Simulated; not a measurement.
# NbInS4: what a guessed cell relaxes into

Where does this trial cell of NbInS4 go when cell and atoms are let free?

Method: DFT PBE, scalar-relativistic, plane waves, PAW.

1 further run of the same task is left out (set aside as unsound or not needed).

## Step 1: The structure to begin with

Symmetry: F-43m, No. 216, cubic system. The conventional cell has a = 8.019 Å, b = 8.019 Å, c = 8.019 Å, α = 90.00°, β = 90.00°, γ = 90.00°. Nb (site symmetry -43m) has 12 S at 3.32 Å and 4 In at 3.47 Å in its first shell of neighbours. In (site symmetry -43m) is surrounded by 12 S at 3.33 Å and 4 Nb at 3.47 Å. S (site symmetry 3m) has 6 S at 2.82 to 2.85 Å and 3 Nb at 3.32 Å and 3 In at 3.33 Å in its first shell of neighbours.

Coordinates:

```xyz
6
Lattice="0.0000 4.0093 4.0093 4.0093 0.0000 4.0093 4.0093 4.0093 0.0000" Properties=species:S:1:pos:R:3 pbc="T T T"
Nb    0.0000    0.0000    0.0000
In    6.0140    6.0140    6.0140
S     3.0008    5.0178    5.0178
S     3.0008    3.0008    3.0008
S     5.0178    3.0008    5.0178
S     5.0178    5.0178    3.0008
```

A structure generator made this guess: species swapped into a database cell of HoCdCu4 (F-43m, No. 216), with In on the Ho sites, Nb on the Cd sites and S on the Cu sites. Its size is a rough estimate.

## Step 2: The guess as it stands, on a coarse mesh

Contents of input.yaml:

```yaml
crystal:
  lattice:
    - [0.0, 4.0093384, 4.0093384]
    - [4.0093384, 0.0, 4.0093384]
    - [4.0093384, 4.0093384, 0.0]
  atoms:
    - { symbol: Nb, position: [0.0, 0.0, 0.0] }
    - { symbol: In, position: [0.75, 0.75, 0.75] }
    - { symbol: S, position: [0.87731001, 0.37423, 0.37423] }
    - { symbol: S, position: [0.37423, 0.37423, 0.37423] }
    - { symbol: S, position: [0.37423, 0.87731001, 0.37423] }
    - { symbol: S, position: [0.37423, 0.37423, 0.87731001] }
basis:
  ecutwfc: 420
kpoints:
  mp_grid: { grid: [4, 4, 4] }
hamiltonian:
  xc: pbe
scf:
  occupations: { method: gaussian, width: 0.1 }
  lower_state_search: "off"
output:
  forces: true
  stress: true
  eigenvalues: true
```

Run with:

```bash
$ dft run input.yaml --threads 1 --pin off --max-ram 2560MiB --backend cpu --events-out ev --progress --plain --runs-dir out
```

Output (excerpt; [...] marks lines left out):

```text
Warning: RAYON_NUM_THREADS=1 ignored (pool sized by the plan → 1); use --threads N
[...]
Pseudopotentials: kind: paw
Pseudopotential: Nb, paw, valence charge 13, recommended cutoff 420 eV (normal), Nb.paw
Pseudopotential: In, paw, valence charge 13, recommended cutoff 420 eV (normal), In.paw
Pseudopotential: S, paw, valence charge 6, recommended cutoff 420 eV (normal), S.paw
Functional definition: PBE
[...]
Crystal: 6 atoms, lattice volume = 128.899 Å³
Basis set: ecut = 420 eV, 2565 PW (Γ), exchange–correlation on 80×80×80 points (8 copies of the dense FFT grid, shifted against one another)
Bands: 31, of which v1, the nominal top of the filled ones, is band 25 counted from 1 (24 counted from 0)
Symmetry: 24 space group operations
[...]
SCF converged after 7 iterations
Free energy (F): -13752.532188 eV
[...]
E sigma→0 (E₀):  -13752.506525 eV
Entropy (-TS):   -0.051325 eV (-8.554 meV/atom)
Fermi energy:    8.735607 eV
[...]
--- Forces (eV/Å), atoms counted from 1 ---
  atom   1  Nb    -0.00000000     0.00000000    -0.00000000
  atom   2  In     0.00000000    -0.00000000     0.00000000
  atom   3  S     -0.04932313     0.04932313     0.04932313
  atom   4  S     -0.04932313    -0.04932313    -0.04932313
  atom   5  S      0.04932313    -0.04932313     0.04932313
  atom   6  S      0.04932313     0.04932313    -0.04932313
[...]
--- Stress (GPa, compression-positive) ---
       -9.023983       0.000000       0.000000
       -0.000000      -9.023983      -0.000000
        0.000000      -0.000000      -9.023983
  P = ⅓ Tr σ = -9.0240 GPa (-90.240 kbar)
--- Band table (eV; the first three rows and the last of 8) ---
[...]
```

It took 2.9 s on 1 thread of Intel Xeon at 2.70GHz, shared host; peak memory 0.38 GiB.

Read-out: pressure -9.0 GPa, largest force 0.09 eV/Å, gap on this mesh none (metal). A guess like this is first relaxed loosely on the coarse mesh.

(Part 1 of 3 ends here.)
